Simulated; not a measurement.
# LiPb (Pm-3m): convergence test of the k-point mesh in Python

Program: an electronic-structure code through its Python package. Level of theory: DFT LDA, plane waves, norm-conserving potentials. These are calculated values, not measurements.

### Step 1. The system

Symmetry: Pm-3m, No. 221, cubic system. Conventional cell: a = 3.522 Å, b = 3.522 Å, c = 3.522 Å, α = 90.00°, β = 90.00°, γ = 90.00°. Li (site symmetry m-3m) has 8 Pb at 3.05 Å as nearest neighbours. Pb (site symmetry m-3m) is surrounded by 8 Li at 3.05 Å.

No structure file is read: the coordinates are typed or built in the script.

### Step 2. The script

File kconv_lipb.py:

```python
"""k-point test for LiPb."""

import csv

import dft as az

structure = (
    az.Lattice.cubic(3.522)
    .space_group(221)
    .atom("Li", [0.5, 0.5, 0.5])
    .atom("Pb", [0.0, 0.0, 0.0])
)

calc = (
    structure.calculation()
    .functional("LDA")
    .occupations(az.OccupationsMethod.FERMI_DIRAC, width=0.02)
    .pseudopotentials("nc")
    .scf(max_iterations=80)
)

rows = []
for value in [0.9, 0.7, 0.55, 0.45, 0.35]:
    rep = calc.kpoints(spacing=value).run(threads=1).report
    rows.append((value, rep["free_energy_ev"] / len(rep["lattice"]["sites"]), rep["n_iterations"], rep["n_kpoints"]))

with open("kconv.csv", "w", newline="") as handle:
    writer = csv.writer(handle)
    writer.writerow(["spacing (1/A)", "F/atom (eV)", "iterations", "k-points"])
    writer.writerows([round(v, 5) if isinstance(v, float) else v for v in row] for row in rows)

# differences from the last row
for row in rows[:-1]:
    shift = 1000 * (row[1] - rows[-1][1])
    print(f"{row[0]}: {shift:+.2f} meV/atom" + ("  (within 2 meV)" if abs(shift) < 2 else ""))
```

### Step 3. The calls as engine input

The package turns the script's settings into the engine's input (first run):

```yaml
crystal:
  lattice:
    bravais: cubic
    a: 3.522
  space_group: 221
  atoms:
    - { symbol: Li, position: [0.5, 0.5, 0.5] }
    - { symbol: Pb, position: [0.0, 0.0, 0.0] }
kpoints:
  mp_grid:
    kspacing: 0.9
hamiltonian:
  xc: lda
  pseudopotentials:
    kind: nc
scf:
  max_iter: 80
  occupations:
    method: fermi_dirac
    width: 0.02
```

### Step 4. Running it

Run with:

```
> python kconv_lipb.py
```

What time and memory should one allow on 1 thread of Arm Neoverse V1, shared host?

About 5.1 s, with a peak of 0.33 GiB.
